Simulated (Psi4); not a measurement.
# MP2/def2-SVPD run of ZnCl2 (SMILES [Cl][Zn][Cl])

Aim: the energy change on altering one bond length of ZnCl2 at MP2/def2-SVPD, from 2 runs. 

The calculation is run with Psi4 1.11.

## 1. Starting point

ZnCl2 has 3 atoms, charge 0, and is taken as a singlet. SMILES: `[Cl][Zn][Cl]`. Geometry: a GFN2-xTB relaxation, a rough one for these elements and not checked as a minimum.

Bond lengths: Zn1–Cl2 2.145 Å, Zn1–Cl3 2.146 Å. Angles: Cl2–Zn1–Cl3 178.1°.

## 2. The energy at MP2/def2-SVPD

File cl2zn.xyz:

```xyz
3
Cl2Zn
Zn    -0.020200    -0.011640     0.000100
Cl    -0.007360    -0.015790     2.144600
Cl     0.027560     0.027430    -2.144700
```

File cl2zn_ase.py:

```python
import numpy as np
from ase.calculators.psi4 import Psi4
from ase.io import read

atoms = read('cl2zn.xyz')
calc = Psi4(atoms=atoms, method='mp2', basis='def2-SVPD', memory='1600MB', num_threads=1, charge=0, multiplicity=1, label='cl2zn')
calc.psi4.set_options({'puream': True, 'e_convergence': 1e-09, 'd_convergence': 1e-08, 'scf_type': 'pk', 'num_frozen_docc': 15, 'mp2_type': 'conv'})
atoms.calc = calc

print(f'energy: {atoms.get_potential_energy():.6f} eV')
```

Launch:

```sh
$ python cl2zn_ase.py
```

cl2zn.dat (excerpt; [...] marks lines left out):

```text
[...]
  Running in c1 symmetry.
[...]
  Nuclear repulsion =  287.274611560907999
[...]
  Multiplicity = 1
[...]
  Nalpha       = 32
  Nbeta        = 32
[...]
    Number of basis functions: 88
[...]
   @RHF iter   1: -2694.81689004571945   -2.47595e+00   2.41986e-02 DIIS/ADIIS
[...]
   @RHF iter  12: -2696.41603485449104   -6.82121e-12   4.34312e-09 DIIS
[...]
    Orbital Energies [Eh]
    ---------------------
    Doubly Occupied:
       1A   -353.395824     2A   -104.794406     3A   -104.794293
       4A    -44.463273     5A    -39.041458     6A    -39.041457
       7A    -39.037670     8A    -10.554212     9A    -10.554099
      10A     -8.028719    11A     -8.028604    12A     -8.026605
      13A     -8.026604    14A     -8.026493    15A     -8.026493
      16A     -5.749101    17A     -3.957419    18A     -3.957419
      19A     -3.956621    20A     -1.081743    21A     -1.064609
      22A     -0.901334    23A     -0.901334    24A     -0.900816
      25A     -0.900809    26A     -0.884989    27A     -0.528541
      28A     -0.497265    29A     -0.470104    30A     -0.470098
      31A     -0.457037    32A     -0.457034
[...]
  @RHF Final Energy: -2696.41603485449104
   => Energetics <=
    Nuclear Repulsion Energy =            287.2746115609079993
    One-Electron Energy =               -4325.4283179547819600
    Two-Electron Energy =                1341.7376715393834274
    Total Energy =                      -2696.4160348544905901
[...]
 Multipole Moments:
 ------------------------------------------------------------------------------------
     Multipole            Electronic (a.u.)      Nuclear  (a.u.)        Total (a.u.)
 ------------------------------------------------------------------------------------
 L = 1.  Multiply by 2.5417464519 to convert [e a0] to [Debye]
 Dipole X            :         -0.0853660            0.0322763           -0.0530897
 Dipole Y            :         -0.0491964            0.0185988           -0.0305976
 Dipole Z            :          0.0014077           -0.0001598            0.0012479
 Magnitude           :                                                    0.0612886
[...]
	SCS-MP2 Total Energy (a.u.)        : -2697.02053770535667
	SOS-MP2 Total Energy (a.u.)        : -2696.94965050814199
	SCSN-MP2 Total Energy (a.u.)       : -2696.79031925578420
[...]
	SOS-PI-MP2 Total Energy (a.u.)     : -2697.03858645041737
[...]
	MP2 Total Energy (a.u.)            : -2697.07337615751067
[...]
```

Standard output:

```text
energy: -73391.104775 eV
```

Wall time 3.6 s (1 thread of AMD EPYC 9R45 (Zen 5), shared host); peak memory 0.46 GiB.

## 3. The distorted shape at the same level

File input.json:

```json
{
 "schema_name": "qcschema_input",
 "schema_version": 1,
 "molecule": {
  "schema_name": "qcschema_molecule",
  "schema_version": 2,
  "symbols": ["Zn", "Cl", "Cl"],
  "geometry": [-0.06524846, -0.04414589, 1.21612569, -0.04098438, -0.05198826, 5.26864336, 0.05208085, 0.05183519, -4.05289562],
  "molecular_charge": 0,
  "molecular_multiplicity": 1,
  "fix_symmetry": "c1"
 },
 "driver": "energy",
 "model": {
  "method": "mp2",
  "basis": "def2-SVPD"
 },
 "keywords": {
  "puream": true,
  "e_convergence": 1e-09,
  "d_convergence": 1e-08,
  "scf_type": "pk",
  "num_frozen_docc": 15,
  "mp2_type": "conv"
 }
}
```

Launch:

```sh
$ psi4 --qcschema input.json -n 1 --memory 1600MB
```

stdout (excerpt; [...] marks lines left out):

```text
[...]
  Running in c1 symmetry.
[...]
  Nuclear repulsion =  253.597335454033129
[...]
  Multiplicity = 1
[...]
  Nalpha       = 32
  Nbeta        = 32
[...]
    Number of basis functions: 88
[...]
   @RHF iter   1: -2694.78524479446151   -3.03078e+00   2.38077e-02 ADIIS/DIIS
[...]
   @RHF iter  14: -2696.36267768235894   -4.54747e-13   1.95394e-09 DIIS
[...]
    Orbital Energies [Eh]
    ---------------------
    Doubly Occupied:
       1A   -353.434055     2A   -104.818695     3A   -104.758337
       4A    -44.499259     5A    -39.077663     6A    -39.077663
       7A    -39.074356     8A    -10.578303     9A    -10.514300
      10A     -8.052835    11A     -8.050542    12A     -8.050542
      13A     -7.988495    14A     -7.986859    15A     -7.986859
      16A     -5.786331    17A     -3.996074    18A     -3.996074
      19A     -3.992884    20A     -1.096595    21A     -1.003773
      22A     -0.940058    23A     -0.940058    24A     -0.936509
      25A     -0.936505    26A     -0.925474    27A     -0.537706
      28A     -0.485348    29A     -0.485348    30A     -0.431429
      31A     -0.415070    32A     -0.415069
[...]
  @RHF Final Energy: -2696.36267768235894
   => Energetics <=
    Nuclear Repulsion Energy =            253.5973354540331286
    One-Electron Energy =               -4257.3818866796027578
    Two-Electron Energy =                1307.4218735432107223
    Total Energy =                      -2696.3626776823584805
[...]
 Multipole Moments:
 ------------------------------------------------------------------------------------
     Multipole            Electronic (a.u.)      Nuclear  (a.u.)        Total (a.u.)
 ------------------------------------------------------------------------------------
 L = 1.  Multiply by 2.5417464519 to convert [e a0] to [Debye]
 Dipole X            :          0.1397506           -0.0469804            0.0927702
 Dipole Y            :          1.5535417           -0.3428704            1.2106713
 Dipole Z            :          0.0000000            0.0000000            0.0000000
 Magnitude           :                                                    1.2142205
[...]
	SCS-MP2 Total Energy (a.u.)        : -2696.96568624883184
	SOS-MP2 Total Energy (a.u.)        : -2696.89573855296203
	SCSN-MP2 Total Energy (a.u.)       : -2696.73200151655283
[...]
	SOS-PI-MP2 Total Energy (a.u.)     : -2696.98458203139580
[...]
	MP2 Total Energy (a.u.)            : -2697.01673816213861
[...]
```

The result, in JSON:

```text
{
 "driver": "energy",
 "model": {
  "method": "mp2",
  "basis": "def2-SVPD"
 },
 "success": true,
 "return_result": -2697.0167381621386,
 "properties": {
  "calcinfo_nbasis": 88,
  "calcinfo_nmo": 88,
  "calcinfo_nalpha": 32,
  "calcinfo_nbeta": 32,
  "calcinfo_natom": 3,
  "nuclear_repulsion_energy": 253.59733545403313,
  "return_energy": -2697.0167381621386,
  "scf_one_electron_energy": -4257.381886679603,
  "scf_two_electron_energy": 1307.4218735432107,
  "scf_dipole_moment": [0.09277020783458578, 1.2106713380925642, 9.194459055088721e-14],
  "scf_total_energy": -2696.362677682359,
  "scf_iterations": 14,
  "mp2_same_spin_correlation_energy": -0.20984308761035603,
  "mp2_opposite_spin_correlation_energy": -0.4442173921692433,
  "mp2_singles_energy": 0.0,
  "mp2_doubles_energy": -0.6540604797795994,
  "mp2_correlation_energy": -0.6540604797796732,
  "mp2_total_energy": -2697.0167381621386
 }
}
```

Wall time 3.6 s (1 thread of AMD EPYC 9R45 (Zen 5), shared host); peak memory 0.44 GiB.

## 4. Results

Level: MP2/def2-SVPD, 15 core orbitals frozen.

| quantity | value |
| --- | --- |
| first shape: total energy | -2697.07338 Eh |
| first shape: HOMO energy (Hartree–Fock orbitals) | -12.44 eV |
| first shape: LUMO energy (Hartree–Fock orbitals) | 0.60 eV |
| first shape: HOMO–LUMO gap (Hartree–Fock orbitals) | 13.04 eV |
| first shape: correlation energy (15 core orbitals frozen) | -657.3 mEh |
| distorted shape: total energy | -2697.01674 Eh |
| distorted shape: HOMO energy (Hartree–Fock orbitals) | -11.29 eV |
| distorted shape: LUMO energy (Hartree–Fock orbitals) | -0.86 eV |
| distorted shape: HOMO–LUMO gap (Hartree–Fock orbitals) | 10.44 eV |
| distorted shape: correlation energy (15 core orbitals frozen) | -654.1 mEh |
| energy change with the Zn1–Cl3 bond stretched from 2.146 to 2.789 Å | 1.541 eV |

**Reading.** With the Zn1–Cl3 bond stretched from 2.146 to 2.789 Å the energy rises by 1.54 eV (149 kJ/mol). The first shape isn't relaxed at this level, so the change isn't measured from a minimum.
